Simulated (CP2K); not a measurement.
# AM1 run of CH2BF3O (SMILES OC(F)(F)BF)

Aim: the energy change on altering one bond length of CH2BF3O at AM1, from 2 runs. 

Program for the calculation: CP2K 2026.2.

## Step 1: The structure to begin with

CH2BF3O has 8 atoms, charge 0, and is taken as a singlet. As SMILES, `OC(F)(F)BF`. Geometry: relaxed at GFN2-xTB. This is one conformer, not always the lowest.

Bond lengths: O1–C2 1.343 Å, C2–F3 1.382 Å, C2–F4 1.382 Å, C2–B5 1.631 Å, B5–F6 1.294 Å, O1–H7 0.971 Å, B5–H8 1.168 Å. Angles: O1–C2–F3 110.1°, O1–C2–F4 109.6°, O1–C2–B5 112.0°, F3–C2–F4 101.9°, F3–C2–B5 111.0°, F4–C2–B5 111.7°, C2–B5–F6 117.2°, C2–O1–H7 110.8°, C2–B5–H8 122.6°, F6–B5–H8 120.1°.

## Step 2: Energy and gradient at AM1

Input file molecule.xyz:

```xyz
8

O     -1.269300    -0.268150     0.580760
C      0.037040    -0.004390     0.414710
F      0.368180     1.175230     1.055100
F      0.789190    -0.929330     1.113160
B      0.454750     0.047740    -1.161230
F     -0.087030     0.972240    -1.887510
H     -1.500360    -0.285750     1.523450
H      1.207520    -0.707590    -1.638440
```

Input file mol.inp:

```
&GLOBAL
    PROJECT_NAME mol
    RUN_TYPE ENERGY_FORCE
    PRINT_LEVEL MEDIUM
&END GLOBAL
&FORCE_EVAL
    METHOD QUICKSTEP
    &DFT
        &QS
            METHOD AM1
            EPS_DEFAULT 1.0E-10
            &SE
                &COULOMB
                    CUTOFF [angstrom] 50
                    RC_RANGE [angstrom] 0
                &END COULOMB
                &EXCHANGE
                    CUTOFF [angstrom] 50
                    RC_RANGE [angstrom] 0
                &END EXCHANGE
            &END SE
        &END QS
        &POISSON
            PERIODIC NONE
            POISSON_SOLVER ANALYTIC
        &END POISSON
        &SCF
            SCF_GUESS ATOMIC
            EPS_SCF 1.0E-06
            MAX_SCF 100
            ADDED_MOS 4
            &DIAGONALIZATION
                ALGORITHM STANDARD
            &END DIAGONALIZATION
            &MIXING
                METHOD DIRECT_P_MIXING
                ALPHA 0.4
            &END MIXING
        &END SCF
        &PRINT
            &MOMENTS
                PERIODIC F
                REFERENCE COM
                MAX_MOMENT 1
            &END MOMENTS
            &MO ON
                ENERGIES T
                OCCUPATION_NUMBERS T
                NDIGITS 6
                &EACH
                    QS_SCF 0
                &END EACH
                ADD_LAST NUMERIC
            &END MO
            &HIRSHFELD OFF
            &END HIRSHFELD
        &END PRINT
    &END DFT
    &SUBSYS
        &CELL
            ABC 18.7 18.1 19.4
            PERIODIC NONE
        &END CELL
        &TOPOLOGY
            COORD_FILE_NAME molecule.xyz
            COORD_FILE_FORMAT XYZ
            &CENTER_COORDINATES
            &END CENTER_COORDINATES
        &END TOPOLOGY
    &END SUBSYS
    &PRINT
        &FORCES ON
        &END FORCES
    &END PRINT
&END FORCE_EVAL
```

Command:

```bash
$ OMP_NUM_THREADS=1 cp2k.psmp mol.inp > mol.out
```

What it wrote:

```text
CP2K| version string:                                       CP2K version 2026.2
[...]
 GLOBAL| Method name                                                        CP2K
[...]
 GLOBAL| Run type                                                   ENERGY_FORCE
[...]
                             - Atoms:                                          8
[...]
                             - Spherical basis functions:                     26
[...]
 Number of electrons:                                                         36
[...]
     1 P_Mix/Diag. 0.40E+00    0.0     0.79666163       -66.6477134205 -6.66E+01
[...]
    18 DIIS/Diag.  0.16E-06    0.0     0.00000021       -73.6368119975 -1.63E-12
  *** SCF run converged in    18 steps ***
  Core-core repulsion energy [eV]:                           3250.28299746039920
  Core Hamiltonian energy [eV]:                             -3339.20950990838219
  Two-electron integral energy [eV]:                        -3829.66608957609742
  Electronic energy [eV]:                                   -5254.04255469643067
  Total energy [eV]:                                        -2003.75955723603170
  Atomic reference energy [eV]:                              1993.15106049785004
  Heat of formation [kcal/mol]:                              -244.63776583798918
[...]
 SE_DIPOLE| Moment [Debye]         -0.05919401       0.49834309       0.85221977
 SE_DIPOLE| Derivative [a.u.]       0.00000000       0.00000000       0.00000000
 ENERGY| Total FORCE_EVAL ( QS ) energy [hartree]            -73.636811997462900
 FORCES| Atomic forces [hartree/bohr]
 FORCES|   Atom     x               y               z               |f|
 FORCES|      1 -4.54909458E-02 -8.77744581E-03  3.81073077E-03   4.64864644E-02
 FORCES|      2  7.28743812E-02  1.21549890E-02 -1.60159147E-02   7.55971475E-02
 FORCES|      3 -6.60676366E-03 -4.37760530E-03 -1.07688049E-03   7.99827643E-03
 FORCES|      4 -8.02577849E-03  2.30396115E-03 -3.16802153E-03   8.93071765E-03
 FORCES|      5 -2.45454405E-02  1.13765291E-02  1.50702440E-02   3.09679886E-02
 FORCES|      6 -2.63558210E-04  6.27872698E-04  2.33983269E-03   2.43690460E-03
 FORCES|      7 -3.18498537E-04 -2.33119789E-04  3.80023480E-04   5.47908751E-04
 FORCES|      8  1.23766040E-02 -1.30751810E-02 -1.34001421E-03   1.80537066E-02
 FORCES| Sum    -7.35522754E-16 -3.02535774E-15  6.66133815E-16
 FORCES| Total atomic force                                       3.18394684E-15
[...]
```

Wall time 1.6 s (1 thread of Intel Xeon Platinum 8259CL at 2.50GHz (Skylake/Cascade Lake), shared host); peak memory 0.19 GiB.

## Step 3: The distorted shape, same level

Input file molecule.xyz:

```xyz
8

O     -1.194045    -0.343661     0.533053
C      0.112295    -0.079901     0.367003
F      0.443435     1.099719     1.007393
F      0.864445    -1.004841     1.065453
B      0.530005    -0.027771    -1.208937
F     -0.011775     0.896729    -1.935217
H     -1.425105    -0.361261     1.475743
H      1.207520    -0.707590    -1.638440
```

Input file calc.inp:

```
&GLOBAL
   PROJECT calc
   RUN_TYPE ENERGY_FORCE
   PRINT_LEVEL MEDIUM
&END GLOBAL
&FORCE_EVAL
   METHOD Quickstep
   &DFT
      CHARGE 0
      MULTIPLICITY 1
      &QS
         METHOD AM1
         EPS_DEFAULT 1.0E-10
         &SE
            &COULOMB
               CUTOFF [angstrom] 50
               RC_RANGE [angstrom] 0
            &END COULOMB
            &EXCHANGE
               CUTOFF [angstrom] 50
               RC_RANGE [angstrom] 0
            &END EXCHANGE
         &END SE
      &END QS
      &POISSON
         PERIODIC NONE
         POISSON_SOLVER ANALYTIC
      &END POISSON
      ! self-consistent field
      &SCF
         SCF_GUESS ATOMIC
         EPS_SCF 1.0E-06
         MAX_SCF 100
         ADDED_MOS 4
         &DIAGONALIZATION
            ALGORITHM STANDARD
         &END DIAGONALIZATION
         &MIXING
            METHOD DIRECT_P_MIXING
            ALPHA 0.4
         &END MIXING
      &END SCF
      ! extra output
      &PRINT
         &MOMENTS
            PERIODIC F
            REFERENCE COM
            MAX_MOMENT 1
         &END MOMENTS
         &MO ON
            ENERGIES T
            OCCUPATION_NUMBERS T
            NDIGITS 6
            &EACH
               QS_SCF 0
            &END EACH
            ADD_LAST NUMERIC
         &END MO
         &HIRSHFELD OFF
         &END HIRSHFELD
      &END PRINT
   &END DFT
   &SUBSYS
      ! box in angstrom
      &CELL
         ABC [angstrom] 18.6 18.1 19.4
         PERIODIC NONE
      &END CELL
      &TOPOLOGY
         COORD_FILE_NAME molecule.xyz
         COORD_FILE_FORMAT XYZ
         &CENTER_COORDINATES
         &END CENTER_COORDINATES
      &END TOPOLOGY
   &END SUBSYS
   ! extra output
   &PRINT
      &FORCES ON
      &END FORCES
   &END PRINT
&END FORCE_EVAL
```

Command:

```bash
$ OMP_NUM_THREADS=1 cp2k.psmp calc.inp > calc.out
```

What it wrote:

```text
CP2K| version string:                                       CP2K version 2026.2
[...]
 GLOBAL| Method name                                                        CP2K
[...]
 GLOBAL| Run type                                                   ENERGY_FORCE
[...]
                             - Atoms:                                          8
[...]
                             - Spherical basis functions:                     26
[...]
 Number of electrons:                                                         36
[...]
     1 P_Mix/Diag. 0.40E+00    0.0     0.79675108       -66.5950751257 -6.66E+01
[...]
    18 DIIS/Diag.  0.16E-06    0.0     0.00000020       -73.6226359478 -1.65E-12
  *** SCF run converged in    18 steps ***
  Core-core repulsion energy [eV]:                           3257.37947948319925
  Core Hamiltonian energy [eV]:                             -3340.03930730817365
  Two-electron integral energy [eV]:                        -3841.42795896292182
  Electronic energy [eV]:                                   -5260.75328678963433
  Total energy [eV]:                                        -2003.37380730643554
  Atomic reference energy [eV]:                              1993.15106049785004
  Heat of formation [kcal/mol]:                              -235.74216043058610
[...]
 SE_DIPOLE| Moment [Debye]         -0.04847229       0.47965948       0.86518499
 SE_DIPOLE| Derivative [a.u.]       0.00000000       0.00000000       0.00000000
 ENERGY| Total FORCE_EVAL ( QS ) energy [hartree]            -73.622635947776175
 FORCES| Atomic forces [hartree/bohr]
 FORCES|   Atom     x               y               z               |f|
 FORCES|      1 -4.54974371E-02 -8.81221379E-03  4.03016807E-03   4.65178906E-02
 FORCES|      2  7.13394432E-02  1.33573456E-02 -1.46148473E-02   7.40359953E-02
 FORCES|      3 -6.57813486E-03 -4.30217218E-03 -8.69291703E-04   7.90798406E-03
 FORCES|      4 -7.97702329E-03  2.22736645E-03 -3.05297585E-03   8.82693171E-03
 FORCES|      5 -8.20136203E-02  6.88880498E-02  5.14036880E-02   1.18802931E-01
 FORCES|      6 -4.22482686E-03  5.72547477E-03  1.69556955E-03   7.31472347E-03
 FORCES|      7 -3.43699023E-04 -2.46530108E-04  3.38351081E-04   5.41652626E-04
 FORCES|      8  7.52952982E-02 -7.68373206E-02 -3.89306619E-02   1.14406959E-01
 FORCES| Sum     8.88178420E-16 -2.22044605E-16  2.27595720E-15
 FORCES| Total atomic force                                       2.45319096E-15
[...]
```

It took 1.5 s on 1 thread of Intel Xeon Platinum 8259CL at 2.50GHz (Skylake/Cascade Lake), shared host; peak memory 0.18 GiB.

## Step 4: Summary of results

At AM1:

| quantity | value |
| --- | --- |
| first shape: total energy | -73.63681 Eh |
| first shape: dipole moment | 0.99 D |
| first shape: HOMO energy | -11.69 eV |
| first shape: LUMO energy | 0.78 eV |
| first shape: HOMO–LUMO gap | 12.46 eV |
| first shape: heat of formation at this unrelaxed shape | -244.6 kcal/mol |
| first shape: largest force on an atom | 3.887 eV/Å |
| distorted shape: total energy | -73.62264 Eh |
| distorted shape: dipole moment | 0.99 D |
| distorted shape: HOMO energy | -11.77 eV |
| distorted shape: LUMO energy | 0.80 eV |
| distorted shape: HOMO–LUMO gap | 12.57 eV |
| distorted shape: heat of formation at this unrelaxed shape | -235.7 kcal/mol |
| distorted shape: largest force on an atom | 6.109 eV/Å |
| energy change with the B5–H8 bond shortened from 1.168 to 1.052 Å | 0.386 eV |

What this shows: With the B5–H8 bond shortened from 1.168 to 1.052 Å the energy rises by 0.39 eV (8.9 kcal/mol). The first shape isn't relaxed at this level, so the change isn't measured from a minimum. The largest force (first shape) is 3.89 eV/Å: the shape isn't a stationary point for this species at this level.
